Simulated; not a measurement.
# Rb2ReAs6: a single point and what it writes

Aim: for Rb2ReAs6, a structure type of another compound, with these elements put in, find whether it is a metal or has a gap, how the charge is shared and how far the cell is from equilibrium. The atoms and the cell stay fixed.

Program: an electronic-structure code. Level of theory: DFT, LDA, no spin polarisation, plane waves, PAW. These are calculated values, not measurements.

**1. The cell**

It takes space group P-3m1 (No. 164, trigonal). The conventional cell has a = 6.638 Å, b = 6.638 Å, c = 5.172 Å, α = 90.00°, β = 90.00°, γ = 120.00°. Re (site symmetry -3m) is surrounded by 6 As at 2.22 Å. Rb (site symmetry 3m) is surrounded by 12 As at 3.14 to 3.35 Å.

Symmetry-reduced, conventional setting; the input below types the cell that was run:

```cif
data_structure
_symmetry_space_group_name_H-M 'P-3m1'
_symmetry_Int_Tables_number 164
_cell_length_a 6.6377
_cell_length_b 6.6377
_cell_length_c 5.1723
_cell_angle_alpha 90.000
_cell_angle_beta 90.000
_cell_angle_gamma 120.000
_cell_volume 197.35
loop_
_atom_site_label
_atom_site_type_symbol
_atom_site_symmetry_multiplicity
_atom_site_Wyckoff_symbol
_atom_site_fract_x
_atom_site_fract_y
_atom_site_fract_z
_atom_site_occupancy
Re1 Re 1 a 0.00000 0.00000 0.00000 1
As1 As 6 i 0.16270 0.83730 0.22990 1
Rb1 Rb 2 d 0.66667 0.33333 0.29550 1
```

The run starts from a saved solution of this cell (checkpoint.read), perhaps found on another mesh.

**2. The calculation**

Input file input.yaml:

```yaml
crystal:
  lattice:
    - [3.31885246, 5.74841823, 0.0]
    - [-3.31885246, 5.74841823, 0.0]
    - [0.0, 0.0, 5.1722665]
  atoms:
    - { symbol: Re, position: [0.0, 0.0, 0.0] }
    - { symbol: As, position: [0.3254, 0.8373, 0.2299] }
    - { symbol: As, position: [0.8373, 0.3254, 0.2299] }
    - { symbol: As, position: [0.8373, 0.8373, 0.2299] }
    - { symbol: As, position: [0.1627, 0.1627, 0.7701] }
    - { symbol: As, position: [0.1627, 0.6746, 0.7701] }
    - { symbol: As, position: [0.6746, 0.1627, 0.7701] }
    - { symbol: Rb, position: [0.3333, 0.3334, 0.2955] }
    - { symbol: Rb, position: [0.6667, 0.6666, 0.7045] }
  symmetry: { tolerance: 0.0003 }
kpoints:
  mp_grid: { grid: [6, 6, 7], shift: [0, 0, 0] }
  band_path:
    path:
      - [0.0, 0.0, 0.0]
      - [0.49999995, 0.50000002, 0.0]
      - [0.3333333, 0.66666673, 0.0]
      - [0.0, 0.0, 0.0]
      - [0.0, 0.0, 0.5]
      - [0.49999995, 0.50000002, 0.5]
      - [0.3333333, 0.66666673, 0.5]
      - [0.0, 0.0, 0.5]
      - [0.49999995, 0.50000002, 0.5]
      - [0.49999995, 0.50000002, 0.0]
      - [0.3333333, 0.66666673, 0.5]
    npoints: 7
magnetization:
  spin_polarized: false
scf:
  occupations: { method: fermi_dirac }
  lower_state_search: "off"
  max_iter: 200
hamiltonian:
  pseudopotentials: { kind: paw }
  xc: lda
basis:
  ecutwfc: 420
  fft_grid_basis: typed
output:
  forces: true
  stress: true
  eigenvalues: true
  bader: true
  populations: true
  elf: true
  write_potential: true
  volumetric_format: npy
  dos:
    e_range: [-12, 8]
    de: 0.05
    projected: { site_lists: { As: [As], Rb: [Rb], Re: [Re] } }
checkpoint:
  read: saved_state
```

Command:

```console
$ dft run input.yaml --threads 1 --pin off --max-ram 2560MiB --backend cpu --events-out ev --progress --plain --runs-dir out
```

Output:

```text
Warning: the atoms were moved onto the symmetric positions of the space group found under crystal.symmetry.tolerance 3.0e-4 (fractional; no operation is sought that the atoms, as they stand in a round, miss by more than twice it, and no atom is moved by as much as it), and the run uses the moved positions. Before a round's move an operation carried an atom to 6.64e-4 Å from where it should land, the largest such distance. Atom 7 (counting from 0) moved farthest, by 3.83e-4 Å; the longest move in fractions of the cell, of whichever atom, is 0.24 of the tolerance, in 1 round. To run the atoms as typed, lower crystal.symmetry.tolerance until the operations that they miss are no longer found, or set crystal.symmetry.detect: false (a key that needs symmetry detection or time reversal refuses this as the deck is read). The positions used, in the order of the run's atom list: position: [0.0, 0.0, 0.0]; position: [0.3254, 0.8373, 0.2299]; position: [0.8373, 0.3254, 0.2299]; position: [0.8373, 0.8373, 0.2299]; position: [0.1627, 0.1627, 0.7701]; position: [0.1627, 0.6746, 0.7701]; position: [0.6746, 0.1627, 0.7701]; position: [0.3333333333333333, 0.3333333333333333, 0.2955]; position: [0.6666666666666667, 0.6666666666666667, 0.7045]; The lattice was moved too: crystal.lattice misses the space group found at crystal.symmetry.tolerance 3.0e-4 in a digit that the deck types, which is why this is a warning: making the lattice exact moves one of its numbers by a whole unit of that number's last typed decimal, or more. The operation that it misses by the most changes a squared length by the fraction 8.60e-7. The run uses the lattice that is a stretch of the typed one, with no rotation, onto the one that keeps every operation to a double's rounding (on a very oblique basis the stretch itself rounds by more); the deck's lattice vector that moved farthest moved by 1.65e-6 Å. To run the lattice as typed, set crystal.symmetry.tolerance under 8.59e-7, the least fraction by which an operation that the lattice misses changes a squared length (the same key also sets how far an atom may lie from its image, so lowering it can lose operations that the atoms keep only within it), or set crystal.symmetry.detect: false, as for the atoms. crystal.lattice made exact, in Å and degrees: [[3.3188516362526284, 5.748419656772654, 0.0], [-3.3188516362526284, 5.748419656772654, 0.0], [0.0, 0.0, 5.1722665]]. Pasted over the deck's crystal.lattice, beside positions in fractional coordinates, it runs the same cell (given as lengths and angles, that cell in the form's own orientation, a rigid turn of the misfit's size from the one run here, for which a checkpoint.post_process_only pass over this run's state can be refused: where this run relaxes nothing, give such a pass this deck's own crystal.lattice, as typed; behind a relaxation, as crystal.lattice, the state's own cell, identity.cell in its checkpoint.json), and a matrix so pasted ends this notice, except on a very skew basis of the lattice, where the rounding of the pasted numbers themselves can read as a misfit: the cell is then moved again, and that move is told again. The lattice as run is in this notice's lattice.as_run_ang field (Run.prep()["deck_notices"] in Python, the deck_notice line of an events file, deck_notices of dft run --dry-run=json, or deck_notices in record.json in the deck's checkpoint.write directory).
Warning: RAYON_NUM_THREADS=1 ignored (pool sized by the plan → 1); use --threads N
Engine: dft, x86_64-unknown-linux-gnu
Pseudopotentials: kind: paw
Pseudopotential: Re, paw, valence charge 15, recommended cutoff 420 eV (normal), Re.paw
Pseudopotential: As, paw, valence charge 15, recommended cutoff 420 eV (normal), As.paw
Pseudopotential: Rb, paw, valence charge 9, recommended cutoff 420 eV (normal), Rb.paw
Functional definition: SPW92
  exchange = slater_x
  correlation = pw_c
Crystal: 9 atoms, lattice volume = 197.355 Å³
Basis set: ecut = 420 eV, 3869 PW (Γ)
Bands: 74, of which v1, the nominal top of the filled ones, is band 62 counted from 1 (61 counted from 0)
Symmetry: 12 space group operations
Space group: P-3m1 (ITA 164), of the structure as read, at distance tolerance 1.7e-3 Å
k-points: 37 of 252
Non-local potential: Re, projectors of the file, l = 0: 3, l = 1: 2, l = 2: 2, l = 3: 1
Non-local potential: As, projectors of the file, l = 0: 2, l = 1: 2, l = 2: 3, l = 3: 1
Non-local potential: Rb, projectors of the file, l = 0: 3, l = 1: 2, l = 2: 2
PAW form: soft (Blöchl's): semilocal exchange-correlation on the pseudo side does not see the compensation charge
PAW frozen core: Re, regenerated for the run's functional, and the local potential with it (the file was generated under x = pbe(κ = 0.804, μ = 0.2195149727645171), c = pbe(β = 0.06672455060314922))
PAW frozen core: As, regenerated for the run's functional, and the local potential with it (the file was generated under x = pbe(κ = 0.804, μ = 0.2195149727645171), c = pbe(β = 0.06672455060314922))
PAW frozen core: Rb, regenerated for the run's functional, and the local potential with it (the file was generated under x = pbe(κ = 0.804, μ = 0.2195149727645171), c = pbe(β = 0.06672455060314922))
PAW one-centre angular grid: Re, 590 points (default); XC on 64 Gauss nodes
PAW one-centre angular grid: As, 590 points (default); XC on 64 Gauss nodes
PAW one-centre angular grid: Rb, 110 points (default); XC on 64 Gauss nodes
Initial density: read from a saved state, or passed on in memory by an earlier SCF of this step, an earlier step, the calling program or the single point that the run made first
Initial wavefunctions: pseudopotential atomic-orbital guess
Functional: x = slater, c = lda
iter 1 solved again at ethr=1.12e-5 eV; its pass at ethr=3.10e-3 eV (dr2=1.38e-2 eV) is discarded
SCF iter   1: F=—  HF=-45586.673496 eV  |F-HF|=—  |Δ(HF+E_count)|=         —  Δρ=2.02e-3  dr2=1.43e-2  ethr=1.12e-5  ⟨swp⟩=2.1  Hψ=14223  notcnv=0
preconditioner: auto → Kerker (q_TF=auto, 2.522 Å⁻¹)  [metal: Δε(μ)=0.017 eV  Ē_g=9.663 eV  σ=0.100 eV  W_gap=0.04  n_scr=58 (ndim 8)  ℏωp=18.9 eV  f_vac=0.000  D(μ)=4.93/eV (n_scr^D=26)]
SCF iter   2: F=—  HF=-45586.672133 eV  |F-HF|=—  |Δ(HF+E_count)|=   1.36e-3  Δρ=1.08e-3  dr2=4.63e-3  ethr=1.12e-5  ⟨swp⟩=1.1  Hψ=2742  notcnv=0
SCF iter   3: F=—  HF=-45586.671495 eV  |F-HF|=—  |Δ(HF+E_count)|=   6.38e-4  Δρ=1.55e-4  dr2=1.17e-4  ethr=3.76e-6  ⟨swp⟩=1.9  Hψ=3055  notcnv=0
SCF iter   4: F=—  HF=-45586.671481 eV  |F-HF|=—  |Δ(HF+E_count)|=   1.44e-5  Δρ=6.40e-5  dr2=2.19e-5  ethr=9.51e-8  ⟨swp⟩=2.0  Hψ=4873  notcnv=0
SCF iter   5: F=—  HF=-45586.671416 eV  |F-HF|=—  |Δ(HF+E_count)|=   6.48e-5  Δρ=2.91e-5  dr2=3.50e-6  ethr=1.78e-8  ⟨swp⟩=2.0  Hψ=4875  notcnv=0
SCF iter   6: F=—  HF=-45586.671415 eV  |F-HF|=—  |Δ(HF+E_count)|=   8.16e-7  Δρ=7.18e-6  dr2=2.05e-7  ethr=2.84e-9  ⟨swp⟩=2.0  Hψ=3245  notcnv=0
SCF iter   7: F=-45586.671415 eV  HF=-45586.671415 eV  |F-HF|=1.57e-8  |Δ(HF+E_count)|=   4.18e-8  Δρ=2.20e-6  dr2=2.45e-8  ethr=8.13e-11  ⟨swp⟩=9.7  Hψ=17715  notcnv=0
SCF 1 converged in 7 iterations: F = -45586.671415 eV  dr2 = 2.45e-8
NSCF: frozen V_eff on 71 k-points
SCF converged after 7 iterations
Free energy (F): -45586.671415 eV
Harris-Foulkes:  -45586.671415 eV  (|F-HF|=1.57e-8)
Internal energy: -45586.508501 eV  (E = F + TS)
E sigma→0 (E₀):  -45586.589958 eV
Entropy (-TS):   -0.162914 eV (-18.102 meV/atom)
Fermi energy:    10.700747 eV
--- Per-component energies (eV) ---
  E_band       = -1701.873453
  E_kinetic    = 1579.901492
  E_local      = -14084.145452  (includes V_loc(G=0)·N_el)
  E_nonlocal   = -3583.237449
  E_hartree    = 7157.788353
  E_xc         = -1144.804071
  E_vxc        = -1069.728940  (∫ρ·V_xc dr)
  E_paw        = -23967.862448  (= ΣΔE_a)
  E_vpaw       = 1139.770675  (= ΣTr[D̂ρ^β])
  E_aug_tail   = -0.000022  (compensation charges beyond the density's cutoff)
  E_ewald      = -11557.461880
  E_core_change = 13.312975  (= ΣΔE_core)
  E_smearing   = -0.162914  (= −TS)
  E_closure    = -0.000000  (closes the sum)
  Σ components = -45586.671415   (vs F -45586.671415, Δ=0.00e0)
--- Forces (eV/Å), atoms counted from 1 ---
  atom   1  Re     0.00000000    -0.00000000     0.00000000
  atom   2  As     3.08594124     1.78166901     3.20693901
  atom   3  As    -3.08594124     1.78166901     3.20693901
  atom   4  As    -0.00000000    -3.56333802     3.20693901
  atom   5  As     0.00000000     3.56333802    -3.20693901
  atom   6  As     3.08594124    -1.78166901    -3.20693901
  atom   7  As    -3.08594124    -1.78166901    -3.20693901
  atom   8  Rb     0.00000000     0.00000000    -0.34221056
  atom   9  Rb    -0.00000000    -0.00000000     0.34221056
  max |Σ_I F_I| component: 8.90e-16 eV/Å
--- Stress (GPa, compression-positive) ---
       16.944781       0.000000      -0.000000
        0.000000      16.944781       0.000000
       -0.000000       0.000000      15.042153
  P = ⅓ Tr σ = 16.3106 GPa (163.106 kbar)
--- Band table (eV; the first three rows and the last of 37) ---
  k-point 0: bands = ["-69.3776", "-31.7187", "-31.7187", "-31.5142", "-25.2276", "-25.2267", "-25.2258", "-25.2258", "-25.2243", "-25.2243", "-25.2231", "-25.2211", "-25.2211", "-25.2158", "-25.2158", "-25.2152", "-25.2132", "-25.2132", "-25.2079", "-25.1916", "-25.1897", "-25.1868", "-25.1868", "-25.1811", "-25.1811", "-25.1753", "-25.1753", "-25.1690", "-25.1680", "-25.1680", "-25.1619", "-25.1483", "-25.1483", "-25.1470", "-15.8523", "-15.8214", "-2.7835", "-0.7244", "-0.7244", "-0.7195", "-0.7195", "-0.3259", "-0.2389", "0.4921", "0.4921", "0.5727", "0.5727", "0.6577", "5.0508", "5.2857", "5.7912", "5.7912", "7.2143", "7.2143", "7.3662", "8.0380", "8.0380", "9.2181", "9.2181", "10.1273", "10.5555", "11.1196", "11.1196", "11.6695", "11.6695", "12.4745", "12.4745", "12.7130", "13.2776", "15.2811", "15.5085", "15.6470", "15.6470", "16.3354"]
  k-point 1: bands = ["-69.3776", "-31.7186", "-31.7186", "-31.5142", "-25.2272", "-25.2269", "-25.2256", "-25.2256", "-25.2248", "-25.2248", "-25.2224", "-25.2207", "-25.2207", "-25.2160", "-25.2160", "-25.2153", "-25.2133", "-25.2133", "-25.2086", "-25.1914", "-25.1898", "-25.1869", "-25.1869", "-25.1809", "-25.1809", "-25.1753", "-25.1753", "-25.1690", "-25.1680", "-25.1680", "-25.1619", "-25.1481", "-25.1481", "-25.1474", "-15.8505", "-15.8219", "-2.7472", "-0.7111", "-0.7111", "-0.6353", "-0.6353", "-0.5849", "-0.1552", "0.3700", "0.3700", "0.5735", "0.5735", "0.7124", "5.1996", "5.3856", "5.7084", "5.7084", "7.0840", "7.0840", "7.4267", "8.0434", "8.0434", "9.4370", "9.4370", "10.2120", "10.5623", "11.2649", "11.2649", "11.9019", "11.9019", "12.3638", "12.4769", "12.4769", "13.0506", "14.9441", "15.5023", "15.7043", "15.7043", "16.0807"]
  k-point 2: bands = ["-69.3776", "-31.7186", "-31.7186", "-31.5143", "-25.2278", "-25.2263", "-25.2263", "-25.2251", "-25.2243", "-25.2243", "-25.2212", "-25.2205", "-25.2205", "-25.2164", "-25.2164", "-25.2154", "-25.2135", "-25.2135", "-25.2104", "-25.1908", "-25.1900", "-25.1870", "-25.1870", "-25.1806", "-25.1806", "-25.1754", "-25.1754", "-25.1689", "-25.1680", "-25.1680", "-25.1621", "-25.1483", "-25.1478", "-25.1478", "-15.8462", "-15.8234", "-2.6572", "-0.9477", "-0.6032", "-0.6032", "-0.4734", "-0.4734", "-0.0730", "0.1392", "0.1392", "0.4798", "0.4798", "0.6864", "5.5344", "5.5344", "5.5723", "5.7679", "6.9524", "6.9524", "7.4270", "7.8607", "7.8607", "10.1137", "10.1137", "10.3216", "10.4474", "11.4286", "11.4286", "11.8512", "12.2713", "12.2713", "12.5326", "12.6872", "12.6872", "14.6409", "15.6112", "15.6659", "15.6659", "15.9362"]
  k-point 36: bands = ["-69.3776", "-31.7186", "-31.7186", "-31.5143", "-25.2273", "-25.2273", "-25.2273", "-25.2239", "-25.2229", "-25.2229", "-25.2214", "-25.2214", "-25.2198", "-25.2162", "-25.2162", "-25.2141", "-25.2141", "-25.2139", "-25.2131", "-25.1887", "-25.1870", "-25.1855", "-25.1855", "-25.1813", "-25.1813", "-25.1751", "-25.1751", "-25.1725", "-25.1696", "-25.1696", "-25.1657", "-25.1473", "-25.1473", "-25.1460", "-15.8334", "-15.8334", "-2.1978", "-1.4833", "-1.4833", "-0.9038", "-0.2420", "-0.2420", "0.0671", "0.0671", "0.0878", "0.7708", "0.9065", "0.9065", "5.2230", "5.2230", "6.3884", "6.3884", "6.6175", "7.2341", "7.7854", "7.7854", "8.1838", "9.3611", "9.6384", "9.6384", "10.3200", "10.8825", "10.8825", "10.9561", "11.8886", "11.8886", "12.4121", "12.4121", "13.2601", "15.4220", "15.4220", "16.1838", "17.1914", "17.1914"]
--- Löwdin populations: 9 sites ---
  site symbol       q [e]
     0     Re     14.9057
     1     As     15.1713
     2     As     15.1713
     3     As     15.1713
     4     As     15.1713
     5     As     15.1713
     6     As     15.1713
     7     Rb      8.2720
     8     Rb      8.2720
  spilling = 0.004250 (of n_electrons = 123.000000)
--- Bader charges: 9 sites ---
  site symbol  charge [e]  shift [e]
     0     Re     -0.1481     0.0094
     1     As     -0.1836     0.0016
     2     As     -0.1836     0.0016
     3     As     -0.1836     0.0016
     4     As     -0.1836     0.0016
     5     As     -0.1836     0.0016
     6     As     -0.1836     0.0016
     7     Rb      0.6248     0.0000
     8     Rb      0.6248     0.0000
  estimated error of the sums over rays = 6.6e-4 e
```

Run time: 2.3 min. Hardware: 1 thread of Intel Xeon Platinum 8488C (Sapphire Rapids), shared host; peak memory 0.92 GiB.

**3. Forces on the atoms, stress on the cell**

The largest forces, with each atom's nearest neighbour:

```csv
atom,force (eV/Å),nearest,distance (Å),direction
As4,4.794,Re1,2.22,away from it
As3,4.794,Re1,2.22,away from it
As6,4.794,Re1,2.22,away from it
As2,4.794,Re1,2.22,away from it
As7,4.794,Re1,2.22,away from it
As5,4.794,Re1,2.22,away from it
Rb9,0.342,As3,3.14,(others are as near)
Rb8,0.342,As6,3.14,(others are as near)
```

Principal stresses (compression positive): 15.04, 16.94, 16.94 GPa; their mean, the pressure, is 16.31 GPa.

**4. Band structure**

bands.tsv at the labelled points (eV, zero at the Fermi level):

```
point  band 61  band 62  band 63  band 64  band 65  band 66
    Γ    -0.14     0.42     0.42     0.97     0.97     1.77
    M    -0.72    -0.44     0.28     0.46     1.22     1.32
    K    -0.77    -0.77     0.27     0.27     0.69     1.15
    Γ    -0.14     0.42     0.42     0.97     0.97     1.77
    A     0.12     0.92     0.94     0.94     1.26     1.81
    L    -0.39     0.01     0.58     0.66     0.96     1.20
    H    -0.44     0.18     0.32     0.32     1.10     1.10
    A     0.12     0.92     0.94     0.94     1.26     1.81
    L    -0.39     0.01     0.58     0.66     0.96     1.20
    M    -0.72    -0.44     0.28     0.46     1.22     1.32
    H    -0.44     0.18     0.32     0.32     1.10     1.10
```

The same bands between the corners:

```
distance (1/Å)  band 63  band 64
          0.00     0.42     0.97
          0.23     0.64     0.77
          0.47     0.30     0.53
          0.64     0.28     0.45
          0.77     0.22     0.37
          0.95     0.21     0.40
          1.22     0.65     0.86
          1.49     0.42     0.97
          1.75     0.65     1.37
          2.01     0.90     0.94
          2.26     0.55     1.31
          2.49     0.71     0.85
          2.69     0.58     0.64
          2.83     0.41     0.46
          2.96     0.32     0.32
          3.23     0.57     0.84
          3.50     0.77     1.19
          3.75     0.55     1.31
          3.98     0.71     0.85
          4.23     0.54     0.72
          4.49     0.37     0.51
          4.75     0.28     0.46
          5.04     0.25     0.66
          5.33     0.19     0.29
```

**5. States by energy**

Counts of states in windows (eV from the Fermi level; tetrahedra), total and projected:

```
from    to  total  As s  As p  Re d
-6.0  -5.0   4.02  0.05  2.14  1.61
-5.0  -4.0   5.16  0.31  2.71  1.81
-4.0  -3.0   3.95  0.49  2.35  0.87
-3.0  -2.0   5.16  0.24  4.45  0.22
-2.0  -1.0   3.41  0.11  2.93  0.20
-1.0   0.0   5.25  0.19  4.04  0.70
 0.0   1.0   5.03  0.16  3.91  0.66
 1.0   2.0   6.43  0.09  5.25  0.72
 2.0   3.0   3.59  0.01  2.82  0.54
 3.0   4.0   0.00  0.00  0.00  0.00
 4.0   5.0   2.92  0.15  0.54  0.32
```

**6. Atomic charges**

Gathered by element (positive charge: electrons given up):

```
element  atoms  Bader charge (e)  Bader volume (Å³)  Löwdin charge (e)
     Re      1             -0.15               14.9              +0.09
     As      6             -0.18               23.4              -0.17
     Rb      2             +0.62               21.2              +0.73
```

Löwdin charges rest on a small set of atomic orbitals that misses 0.4 % of the electrons, so they need not add up to the cell's charge and can differ from Bader's even in sign.

**7. Fields in real space**

Maps in the plane spanned by a and b at height 0.230 along c (axes of the input's cell), one cell: a runs left to right (20 points from zero), b bottom to top (20 points), 60° apart. Near the nuclei they are pseudo-fields.

Valence density. Ten steps from '0' (0.07 e/Å³) to '9' (29.00 e/Å³), finer at the low end (step k begins (100^(k/10) - 1)/99 of the way up):
```
11123442100001244321
11123786310001368732
11113799621001269973
21012489731000137984
21001246631000013664
10000012321000001232
10000001111000000111
00000000000000000000
00000000000000000000
00011211000001111100
00012332100001233210
00013444310001367631
10012444421001269962
10001344431000148984
20000234432000024774
21000012321000012333
11000001111000001122
11000000000000000111
11111000000000011111
11112211000001122111
```

ELF. Ten even steps from '0' (0.04) to '9' (0.87):
```
33567667763367766764
43466324785258742366
64467322587337852237
65356622378525873226
65335664578622687546
65212567788620268877
64100146787520025787
52000002565322222356
20012210023235665323
10058984001357888753
20179999710268877886
50079989970057753577
62059955994026742247
64018985898104662226
65102999999201566336
65200289998200256767
65310015775100135666
44332100010001233445
33455542000024555433
23466666521256666643
```

Atoms within 0.2 Å of the plane, in fractions of a and b: As at (0.33, 0.84), As at (0.84, 0.33), As at (0.84, 0.84).

Along short contacts, where the density is least:

```csv
contact,length (Å),minimum at (fraction),density (e/Å³),ELF
Re1–As2,2.216,0.53,0.870,0.48
Rb8–As6,3.142,0.50,0.129,0.10
```

**8. Summary of results**

| quantity | value |
| --- | --- |
| largest force | 4.794 eV/Å on As |
| pressure | 16.3 GPa |
| formation energy (elements from separate runs) | 0.51 eV/atom |
| character | metal |
| density of states, mean within 0.25 eV of the Fermi level | 4.6 per eV per cell |
| Bader charges | Re -0.15, As -0.18, Rb +0.62 e |

What this shows: The cell is metallic; within 0.25 eV of the Fermi level the density of states averages 4.6 per eV per cell, mostly As p (75 %) and Re d (16 %). Forces reach 4.8 eV/Å, so the geometry is far from rest and the levels are not those of the relaxed cell. As feels the largest force, 4.79 eV/Å, so the positions are not relaxed. The geometry is far from any minimum; its shortest contact is 2.22 Å. At 16.3 GPa the cell is compressed and would expand, and unequal principal stresses would change its shape. Set against separate runs on the elements (Re hcp, As grey arsenic (A7), Rb bcc), it forms at 0.51 eV per atom, so at this geometry it is not bound against them.
